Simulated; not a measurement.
**2 C2H4 + 3 CH3CH2OH in a periodic box: molecular dynamics**

The plan is to see how the packed molecules move, order and perhaps react. The start is relaxed first. Runs: 300 steps of 0.75 fs under a Langevin thermostat at 250 K; 400 steps of 0.75 fs under a Nosé-Hoover thermostat at 250 K. The molecules were packed at random to 0.709 g/cm³.

Method: DFT PBEsol, plane waves, PAW, scalar-relativistic, no spin polarisation.

**1. The structure to begin with**

The cell holds 39 atoms (C10H26O3): a = 7.691 Å, b = 7.691 Å, c = 7.691 Å, α = 90.00°, β = 90.00°, γ = 90.00°.

Its coordinates follow in the input file.

**2. Preparing the start**

The input, input.yaml:

```yaml
accuracy: low
crystal:
  lattice:
    - [7.691372, 0.0, 0.0]
    - [0.0, 7.691372, 0.0]
    - [0.0, 0.0, 7.691372]
  atoms:
    - { symbol: C, position: [0.9785436, 0.3780585, 0.3820043] }
    - { symbol: C, position: [0.8051632, 0.3829714, 0.3883457] }
    - { symbol: H, position: [1.0550485, 0.4934656, 0.355165] }
    - { symbol: H, position: [1.0501543, 0.2584542, 0.4034261] }
    - { symbol: H, position: [0.7335525, 0.5025757, 0.3669239] }
    - { symbol: H, position: [0.7286583, 0.2675643, 0.415185] }
    - { symbol: C, position: [0.1470367, 0.8963784, 0.7276179] }
    - { symbol: C, position: [0.0710038, 0.9736543, 0.8631633] }
    - { symbol: H, position: [0.1542538, 0.9586089, 0.6012556] }
    - { symbol: H, position: [0.2047731, 0.7681327, 0.7381864] }
    - { symbol: H, position: [0.0132674, 1.1019, 0.8525947] }
    - { symbol: H, position: [0.0637867, 0.9114238, 0.9895256] }
    - { symbol: C, position: [0.6856874, 0.573804, 0.7548304] }
    - { symbol: C, position: [0.4994506, 0.5745759, 0.6919243] }
    - { symbol: O, position: [0.4608984, 0.402813, 0.6333936] }
    - { symbol: H, position: [0.3413513, 0.4020984, 0.5926933] }
    - { symbol: H, position: [0.4118337, 0.6132794, 0.7980029] }
    - { symbol: H, position: [0.4836315, 0.6693633, 0.5861299] }
    - { symbol: H, position: [0.7233809, 0.7026041, 0.8016976] }
    - { symbol: H, position: [0.7008552, 0.4803813, 0.8606164] }
    - { symbol: H, position: [0.7725678, 0.5363986, 0.6489947] }
    - { symbol: C, position: [0.6221134, -0.0315153, 0.1449272] }
    - { symbol: C, position: [0.5244506, 0.0347768, -0.0122646] }
    - { symbol: O, position: [0.4967658, 0.216423, 0.0132857] }
    - { symbol: H, position: [0.4340226, 0.2601584, -0.0872083] }
    - { symbol: H, position: [0.6002957, 0.0108572, -0.1310195] }
    - { symbol: H, position: [0.4001436, -0.0344519, -0.0257736] }
    - { symbol: H, position: [0.6474816, -0.170889, 0.1331699] }
    - { symbol: H, position: [0.7459956, 0.036636, 0.1574641] }
    - { symbol: H, position: [0.5460809, -0.0086194, 0.2625852] }
    - { symbol: C, position: [0.1985801, 1.0703457, 0.2399321] }
    - { symbol: C, position: [0.0931075, 0.9249161, 0.3197298] }
    - { symbol: O, position: [-0.0550163, 1.0025981, 0.3999761] }
    - { symbol: H, position: [-0.1236089, 0.9100041, 0.4516474] }
    - { symbol: H, position: [0.0535681, 0.8317144, 0.2188465] }
    - { symbol: H, position: [0.1718118, 0.8539228, 0.4156096] }
    - { symbol: H, position: [0.3146555, 1.018931, 0.1759804] }
    - { symbol: H, position: [0.1205288, 1.1399774, 0.1439738] }
    - { symbol: H, position: [0.2386323, 1.1621595, 0.3405035] }
basis:
  ecutwfc: 420.0
kpoints:
  mp_grid: { grid: [1, 1, 1] }
hamiltonian:
  xc: pbesol
scf:
  occupations: { method: fermi_dirac, width: 0.05 }
  lower_state_search: "off"
relax:
  f_tol: 0.3
  max_steps: 15
  adjacent_minimum: "off"
```

Started as:

```sh
$ dft run input.yaml --threads 1 --pin off --max-ram 3072MiB --backend cpu --events-out ev --progress --plain --runs-dir out
```

The program printed, shortened:

```text
Warning: RAYON_NUM_THREADS=1 ignored (pool sized by the plan → 1); use --threads N
[...]
Pseudopotentials: kind: paw
Pseudopotential: C, paw, valence charge 4, recommended cutoff 420 eV (normal), C.paw
Pseudopotential: H, paw, valence charge 1, recommended cutoff 420 eV (normal), H.paw
Pseudopotential: O, paw, valence charge 6, recommended cutoff 420 eV (normal), O.paw
Functional definition: PBEsol
[...]
Crystal: 39 atoms, lattice volume = 455.000 Å³
Basis set: ecut = 420 eV, 8925 PW (Γ), exchange–correlation on 108×108×108 points (8 copies of the dense FFT grid, shifted against one another)
Bands: 81, of which v1, the nominal top of the filled ones, is band 42 counted from 1 (41 counted from 0)
Symmetry: 1 space group operations
Space group: P1 (ITA 1), of the structure as read, at distance tolerance 7.7e-5 Å
k-points: 1
[...]
SCF iter   1: F=—  HF=-4557.016472 eV  |F-HF|=—  |Δ(HF+E_count)|=         —  Δρ=5.10e-3  dr2=1.75e-1  ethr=1.77e-3  ⟨swp⟩=6.0  Hψ=378  notcnv=0  defer=9
[...]
relax step   1: F+E_penalty+E_count = -4556.99485729 eV  Δ(F+E_penalty+E_count) = +0.000e0 eV  max|allowed force component| = 7.350e-1 eV/Å  Δτ_max = 0.0000 Å  (6 SCF iters, dr2 threshold 1.00e-4 eV, accepted)
[...]
relax step   2: F+E_penalty+E_count = -4557.36517789 eV  Δ(F+E_penalty+E_count) = -3.703e-1 eV  max|allowed force component| = 3.796e-1 eV/Å  Δτ_max = 0.1949 Å  (9 SCF iters, accepted)
[...]
SCF iter   4: F=—  HF=-4557.551056 eV  |F-HF|=—  |Δ(HF+E_count)|=   9.70e-4  Δρ=8.57e-4  dr2=2.67e-3  ethr=1.66e-5  ⟨swp⟩=2.0  Hψ=90  notcnv=0  defer=33
```

**3. The log goes on: start relaxed**

Output, continued:

```text
SCF iter   5: F=—  HF=-4557.550909 eV  |F-HF|=—  |Δ(HF+E_count)|=   1.47e-4  Δρ=2.37e-4  dr2=2.88e-4  ethr=3.18e-6  ⟨swp⟩=2.0  Hψ=115  notcnv=0  defer=33
SCF iter   6: F=—  HF=-4557.550942 eV  |F-HF|=—  |Δ(HF+E_count)|=   3.31e-5  Δρ=7.07e-5  dr2=3.64e-5  ethr=3.43e-7  ⟨swp⟩=2.0  Hψ=83  notcnv=0  defer=33
SCF iter   7: F=—  HF=-4557.551014 eV  |F-HF|=—  |Δ(HF+E_count)|=   7.20e-5  Δρ=3.33e-5  dr2=5.99e-6  ethr=4.34e-8  ⟨swp⟩=2.0  Hψ=87  notcnv=0  defer=33
SCF iter   8: F=—  HF=-4557.551015 eV  |F-HF|=—  |Δ(HF+E_count)|=   1.26e-6  Δρ=1.37e-5  dr2=8.18e-7  ethr=7.13e-9  ⟨swp⟩=2.0  Hψ=88  notcnv=0  defer=33
SCF iter   9: F=-4557.551015 eV  HF=-4557.551015 eV  |F-HF|=4.50e-8  |Δ(HF+E_count)|=   2.80e-7  Δρ=3.19e-6  dr2=5.55e-8  ethr=1.19e-10  ⟨swp⟩=3.0  Hψ=257  notcnv=0
SCF 3 converged in 9 iterations: F = -4557.551015 eV  dr2 = 5.55e-8
relax step   3: F+E_penalty+E_count = -4557.55101539 eV  Δ(F+E_penalty+E_count) = -1.858e-1 eV  max|allowed force component| = 2.918e-1 eV/Å  Δτ_max = 0.1945 Å  (9 SCF iters, accepted)
SCF converged after 9 iterations
Free energy (F): -4557.551015 eV
Harris-Foulkes:  -4557.551015 eV  (|F-HF|=4.50e-8)
Internal energy: -4557.551015 eV  (E = F + TS)
E sigma→0 (E₀):  -4557.551015 eV
Fermi energy:    0.113821 eV
--- Per-component energies (eV) ---
  E_band       = -720.246595
  E_kinetic    = 1781.592829
  E_local      = -5931.079301  (includes V_loc(G=0)·N_el)
  E_nonlocal   = 461.140745
  E_hartree    = 2161.922069
  E_xc         = -917.483840
  E_vxc        = -1161.043048  (∫ρ·V_xc dr)
  E_paw        = -1426.197662  (= ΣΔE_a)
  E_vpaw       = -194.672019  (= ΣTr[D̂ρ^β])
  E_aug_tail   = -0.026916  (compensation charges beyond the density's cutoff)
  E_ewald      = -687.735809
  E_core_change = 0.316869  (= ΣΔE_core)
  E_smearing   = -0.000000  (= −TS)
  E_closure    = -0.000000  (closes the sum)
  Σ components = -4557.551015   (vs F -4557.551015, Δ=0.00e0)
--- Forces (eV/Å), atoms counted from 1 ---
  atom   1  C     -0.17021066     0.19844428    -0.11482334
  atom   2  C      0.09838579     0.12146179     0.00315790
  atom   3  H     -0.08677250    -0.15267320     0.07069486
  atom   4  H     -0.02874970     0.09661679    -0.00253413
  atom   5  H      0.16270310    -0.22225109     0.02052314
  atom   6  H      0.01536149     0.11429596    -0.05414391
  atom   7  C     -0.07683813     0.11488350     0.12630352
  atom   8  C      0.11822018    -0.05487197    -0.10620811
  atom   9  H     -0.00755051    -0.11253408     0.24877258
  atom  10  H     -0.01819748     0.08237458     0.01737652
  atom  11  H     -0.02594404    -0.09362904     0.04282518
  atom  12  H     -0.01882632     0.11170192    -0.20908838
  atom  13  C     -0.01312828    -0.11676228    -0.06475714
  atom  14  C     -0.03957077     0.18452055     0.06991306
  atom  15  O     -0.21513444    -0.01787341     0.00032109
  atom  16  H      0.26100630    -0.03630745     0.14564711
  atom  17  H      0.03489776    -0.00980782    -0.04449658
  atom  18  H      0.00334867    -0.12327280     0.08092489
  atom  19  H     -0.05477975    -0.04550666    -0.00066409
  atom  20  H     -0.01835338     0.04103206     0.02738964
  atom  21  H      0.00137936     0.01669619     0.04862770
  atom  22  C      0.00868997     0.06284946    -0.09479574
  atom  23  C     -0.10493455     0.12225348     0.06363617
  atom  24  O     -0.06951923    -0.08741962    -0.23594778
  atom  25  H      0.14686535     0.02312846     0.05492861
  atom  26  H      0.08808585     0.00420749     0.00216078
  atom  27  H      0.06148225    -0.02950507     0.05581760
  atom  28  H      0.02942639     0.01973632    -0.00693843
  atom  29  H     -0.02668988    -0.04229973    -0.01558858
  atom  30  H      0.02011999    -0.01188523    -0.07737065
  atom  31  C     -0.17585494     0.21317974    -0.03193017
  atom  32  C     -0.05482311     0.09913771     0.28046928
  atom  33  O      0.16123605    -0.10736289    -0.24712132
  atom  34  H      0.04775263    -0.00187392     0.05478262
  atom  35  H      0.02211739     0.14419615     0.03296816
  atom  36  H     -0.13873233     0.04312605    -0.07464341
  atom  37  H      0.03844197     0.00608457    -0.13697395
  atom  38  H      0.23357399    -0.29179082     0.25818067
  atom  39  H     -0.20849116    -0.26236273    -0.18738574
  max |Σ_I F_I| component: 6.28e-5 eV/Å
--- Relaxed structure (3 steps of the walk, 3 accepted, 0 SCFs on fresh bases) ---
  F+E_penalty+E_count = -4557.55101539 eV   max|allowed force component| = 2.918e-1 eV/Å
  atoms:
    - { symbol: C, position: [0.9725269478686198, 0.4079102167082206, 0.3846728723185199] }
    - { symbol: C, position: [0.7994550032767677, 0.40379495323765874, 0.3723740625178237] }
    - { symbol: H, position: [1.0481523809462499, 0.5241951582436706, 0.34925560330552297] }
    - { symbol: H, position: [1.0430534067961603, 0.2915664313946735, 0.42649855902173167] }
    - { symbol: H, position: [0.722495494026435, 0.5170986790416162, 0.32970086893088163] }
    - { symbol: H, position: [0.7269406416410218, 0.2859912863334437, 0.406405742363668] }
    - { symbol: C, position: [0.14486346607884756, 0.9040355327957565, 0.7329696539199952] }
    - { symbol: C, position: [0.04880334410987667, 0.9753683724877532, 0.8584258341173646] }
    - { symbol: H, position: [0.17046205026358807, 0.974328835192395, 0.6111420059211439] }
    - { symbol: H, position: [0.20050932104942665, 0.7735719785433046, 0.7462561092856516] }
    - { symbol: H, position: [-0.005642052071020545, 1.1064041723267162, 0.844017101142951] }
    - { symbol: H, position: [0.023497569259586196, 0.9067446439760829, 0.9817035249642433] }
    - { symbol: C, position: [0.6801592674736513, 0.5724765754837362, 0.7721911657468293] }
    - { symbol: C, position: [0.49604160734404523, 0.5708828083829138, 0.704624531575895] }
    - { symbol: O, position: [0.44962179513177597, 0.39707769717894426, 0.6565173459337856] }
    - { symbol: H, position: [0.3347079970039924, 0.40093728737322953, 0.6019506807451286] }
    - { symbol: H, position: [0.4063710715736863, 0.6187004140768947, 0.807081521578065] }
    - { symbol: H, position: [0.4829912402128871, 0.6595451988934693, 0.5910188854190489] }
    - { symbol: H, position: [0.7171562062816295, 0.7043064259995269, 0.8146563480832308] }
    - { symbol: H, position: [0.6932349940023274, 0.4824482973572532, 0.8829799650182899] }
    - { symbol: H, position: [0.770717107053127, 0.5305534762310119, 0.669453971191745] }
    - { symbol: C, position: [0.6392453258632538, -0.0326527061909211, 0.13212373321796714] }
    - { symbol: C, position: [0.5487491186045614, 0.03424025251246497, -0.028889814693897654] }
    - { symbol: O, position: [0.5120920891886497, 0.21405702674020116, -0.005870384786685229] }
    - { symbol: H, position: [0.4656399835396322, 0.2584403806746279, -0.11664666491079814] }
    - { symbol: H, position: [0.6316980696805309, 0.014107922428395835, -0.14507498482399087] }
    - { symbol: H, position: [0.42617665105837393, -0.03832028171326377, -0.05337553762990891] }
    - { symbol: H, position: [0.6655605063925316, -0.17306083106959327, 0.1204341124008422] }
    - { symbol: H, position: [0.762554657300994, 0.03640393167401277, 0.15427197522876898] }
    - { symbol: H, position: [0.5587048324071106, -0.011667356796293174, 0.2491234665036269] }
    - { symbol: C, position: [0.19703304635852925, 1.0534234052621998, 0.25019179773629097] }
    - { symbol: C, position: [0.08375113837930384, 0.9093774608132136, 0.31939142816122923] }
    - { symbol: O, position: [-0.05675465353798271, 0.986779067860412, 0.4125945955431808] }
    - { symbol: H, position: [-0.12626758097925875, 0.8952640729401172, 0.465136423730714] }
    - { symbol: H, position: [0.03436086037641329, 0.8237402290969521, 0.2132787471102007] }
    - { symbol: H, position: [0.16258282985394673, 0.824154851051328, 0.4064478659379681] }
    - { symbol: H, position: [0.3037219013910891, 0.9983801424392885, 0.17415025221137445] }
    - { symbol: H, position: [0.12224365897789101, 1.1442648534954838, 0.1655586271974777] }
    - { symbol: H, position: [0.2572961058217503, 1.1315798375231039, 0.35629990876412493] }
```

It took 10 s on 1 thread of Arm Neoverse V1, shared host; peak memory 0.44 GiB.

Relaxation path:

```tsv
step	energy from step 1 (eV/cell)	largest force component (eV/Å)
1	0.0000	0.7350
2	-0.3703	0.3796
3	-0.5562	0.2918
```

Step 1 is the start.

Largest move: H25, 0.33 Å.

**4. Run 1**

300 steps of 0.75 fs under a Langevin thermostat at 250 K, from the relaxed start.

The input, input.yaml:

```yaml
accuracy: low
crystal:
  lattice:
    - [7.691372, 0.0, 0.0]
    - [0.0, 7.691372, 0.0]
    - [0.0, 0.0, 7.691372]
  atoms:
    - { symbol: C, position: [0.97252695, 0.40791022, 0.38467287] }
    - { symbol: C, position: [0.799455, 0.40379495, 0.37237406] }
    - { symbol: H, position: [1.04815238, 0.52419516, 0.3492556] }
    - { symbol: H, position: [1.04305341, 0.29156643, 0.42649856] }
    - { symbol: H, position: [0.72249549, 0.51709868, 0.32970087] }
    - { symbol: H, position: [0.72694064, 0.28599129, 0.40640574] }
    - { symbol: C, position: [0.14486347, 0.90403553, 0.73296965] }
    - { symbol: C, position: [0.04880334, 0.97536837, 0.85842583] }
    - { symbol: H, position: [0.17046205, 0.97432884, 0.61114201] }
    - { symbol: H, position: [0.20050932, 0.77357198, 0.74625611] }
    - { symbol: H, position: [-0.00564205, 1.10640417, 0.8440171] }
    - { symbol: H, position: [0.02349757, 0.90674464, 0.98170352] }
    - { symbol: C, position: [0.68015927, 0.57247658, 0.77219117] }
    - { symbol: C, position: [0.49604161, 0.57088281, 0.70462453] }
    - { symbol: O, position: [0.4496218, 0.3970777, 0.65651735] }
    - { symbol: H, position: [0.334708, 0.40093729, 0.60195068] }
    - { symbol: H, position: [0.40637107, 0.61870041, 0.80708152] }
    - { symbol: H, position: [0.48299124, 0.6595452, 0.59101889] }
    - { symbol: H, position: [0.71715621, 0.70430643, 0.81465635] }
    - { symbol: H, position: [0.69323499, 0.4824483, 0.88297997] }
    - { symbol: H, position: [0.77071711, 0.53055348, 0.66945397] }
    - { symbol: C, position: [0.63924533, -0.03265271, 0.13212373] }
    - { symbol: C, position: [0.54874912, 0.03424025, -0.02888981] }
    - { symbol: O, position: [0.51209209, 0.21405703, -0.00587038] }
    - { symbol: H, position: [0.46563998, 0.25844038, -0.11664666] }
    - { symbol: H, position: [0.63169807, 0.01410792, -0.14507498] }
    - { symbol: H, position: [0.42617665, -0.03832028, -0.05337554] }
    - { symbol: H, position: [0.66556051, -0.17306083, 0.12043411] }
    - { symbol: H, position: [0.76255466, 0.03640393, 0.15427198] }
    - { symbol: H, position: [0.55870483, -0.01166736, 0.24912347] }
    - { symbol: C, position: [0.19703305, 1.05342341, 0.2501918] }
    - { symbol: C, position: [0.08375114, 0.90937746, 0.31939143] }
    - { symbol: O, position: [-0.05675465, 0.98677907, 0.4125946] }
    - { symbol: H, position: [-0.12626758, 0.89526407, 0.46513642] }
    - { symbol: H, position: [0.03436086, 0.82374023, 0.21327875] }
    - { symbol: H, position: [0.16258283, 0.82415485, 0.40644787] }
    - { symbol: H, position: [0.3037219, 0.99838014, 0.17415025] }
    - { symbol: H, position: [0.12224366, 1.14426485, 0.16555863] }
    - { symbol: H, position: [0.25729611, 1.13157984, 0.35629991] }
basis:
  ecutwfc: 420.0
kpoints:
  mp_grid: { grid: [1, 1, 1] }
hamiltonian:
  xc: pbesol
scf:
  occupations: { method: fermi_dirac, width: 0.05 }
  lower_state_search: "off"
md:
  timestep: 0.75
  n_steps: 300
  ensemble: nvt_langevin
  temperature: 250.0
  initial_velocities: maxwell_boltzmann
  seed: 303046
  friction: 0.02
```

Started as:

```sh
$ dft run input.yaml --threads 1 --pin off --max-ram 3072MiB --backend cpu --events-out ev --progress --plain --runs-dir out
```

The program printed, shortened:

```text
Warning: md: disabling space-group detection — thermal motion breaks the input geometry's symmetry, so no spatial operation reduces the k-mesh or symmetrises the density; time reversal is kept, so that k and −k are solved as one point where they differ and the mesh holds both, and exact [...]
Warning: RAYON_NUM_THREADS=1 ignored (pool sized by the plan → 1); use --threads N
[...]
[... 3 set-up lines as earlier in the session ...]
[...]
Bands: 81, of which v1, the nominal top of the filled ones, is band 42 counted from 1 (41 counted from 0)
[... 1 set-up line as earlier in the session ...]
k-points: 1
[...]
SCF iter   1: F=—  HF=-4557.564965 eV  |F-HF|=—  |Δ(HF+E_count)|=         —  Δρ=4.91e-3  dr2=1.54e-1  ethr=1.77e-3  ⟨swp⟩=6.0  Hψ=382  notcnv=0  defer=8
[...]
md step     0: t =     0.00 fs  T =   243.6 K  F+E_penalty+E_count = -4557.55101537 eV  E_kin = 1.227970 eV  (9 SCF iters)
[...]
md step     3: t =     2.25 fs  T =   171.9 K  F+E_penalty+E_count = -4557.10709604 eV  E_kin = 0.866706 eV  (8 SCF iters)
md step     4: t =     3.00 fs  T =   145.1 K  F+E_penalty+E_count = -4556.99038800 eV  E_kin = 0.731258 eV  (8 SCF iters)
```

**5. The output, continued: dynamics from the start**

The log, continued, shortened:

```text
md step     5: t =     3.75 fs  T =   142.2 K  F+E_penalty+E_count = -4556.97042879 eV  E_kin = 0.716862 eV  (7 SCF iters)
[...]
md step    22: t =    16.50 fs  T =   195.2 K  F+E_penalty+E_count = -4557.01255147 eV  E_kin = 0.983786 eV  (6 SCF iters)
[...]
md step    39: t =    29.25 fs  T =   226.1 K  F+E_penalty+E_count = -4556.90426095 eV  E_kin = 1.139639 eV  (7 SCF iters)
[...]
  atom   3  H      0.78276343     1.09620918    -0.03059195
  atom   4  H      0.00272691    -1.18459415     0.16193296
  atom   5  H     -0.01289841     0.16454535     0.11856425
  atom   6  H     -0.41366132     0.22450006    -0.35488739
  atom   7  C      0.19046428     0.38631578     0.17436891
  atom   8  C      1.24886769     0.07840644     0.58105890
[...]
--- MD trajectory: 300 steps, t = 0.0 → 225.0 fs ---
  final state: T = 258.3 K   F+E_penalty+E_count = -4556.76024060 eV   E_kin = 1.302022 eV
```

It took 13 min on 1 thread of Arm Neoverse V1, shared host; peak memory 0.45 GiB.

**6. What the atoms did**

One step in 22; energies are changes from step 0; msd is the mean square displacement from the start, the centre of mass held:

```tsv
time (fs)	T (K)	potential energy change (meV/atom)	msd H (Å²)	msd O (Å²)	msd C (Å²)
0.0	244	0.0	0.000	0.000	0.000
16.5	195	13.8	0.028	0.007	0.006
33.0	220	20.1	0.088	0.018	0.024
49.5	223	18.4	0.131	0.020	0.044
66.0	207	18.9	0.171	0.019	0.065
82.5	220	19.5	0.284	0.034	0.072
99.0	256	15.5	0.322	0.065	0.105
115.5	253	20.0	0.469	0.122	0.122
132.0	281	18.3	0.548	0.190	0.172
148.5	287	18.9	0.672	0.228	0.212
165.0	271	22.3	0.809	0.247	0.237
181.5	265	21.5	0.848	0.290	0.260
198.0	217	21.6	0.964	0.298	0.285
214.5	294	15.7	1.080	0.291	0.315
225.0	258	20.3	1.117	0.298	0.342
```

time (fs), T (K) and a bar:
```
      0.0        244 ###################
      9.8        179 ###
     19.5        166 
     29.2        226 ###############
     39.0        193 #######
     48.8        223 ##############
     58.5        215 ############
     68.2        244 ###################
     78.0        258 #######################
     87.8        245 ####################
     97.5        223 ##############
    107.2        270 ##########################
    117.8        259 #######################
    127.5        261 ########################
    137.2        273 ###########################
    147.0        287 ##############################
    156.8        279 ############################
    166.5        287 ##############################
    176.2        281 ############################
    186.0        226 ###############
    195.8        235 #################
    205.5        246 ####################
    215.2        277 ############################
    225.0        258 #######################
```

Pair distribution over the second half of the run:

```tsv
r (Å)	g H–H	g C–H	g C–C
0.68	0.00	0.00	0.00
0.84	0.00	0.00	0.00
1.00	0.00	6.21	0.00
1.16	0.00	10.31	0.00
1.32	0.00	0.00	5.54
1.48	0.00	0.00	5.71
1.64	0.55	0.00	1.11
1.80	2.41	0.08	0.00
1.96	0.92	0.84	0.00
2.12	0.77	3.13	0.00
2.28	1.12	1.15	0.00
2.44	1.60	0.28	0.00
2.60	1.48	0.57	0.00
2.76	0.98	0.69	0.00
2.92	0.87	0.94	0.00
3.08	1.16	0.85	0.00
3.24	0.77	0.95	0.42
3.40	0.97	0.77	1.10
3.56	0.96	0.79	1.91
3.72	0.90	0.86	1.34
```

First peaks of g(r) (not always the tallest), and, where a minimum follows, the mean number of second-named atoms round a first-named one up to the next minimum:

```tsv
pair	peak (Å)	height	minimum (Å)	neighbours
H–H	1.80	2.4	2.04	1.5
C–H	1.08	14.3	1.40	2.3
C–C	1.32	5.5	1.72	1.0
```

(Continued in part 2 of 2.)
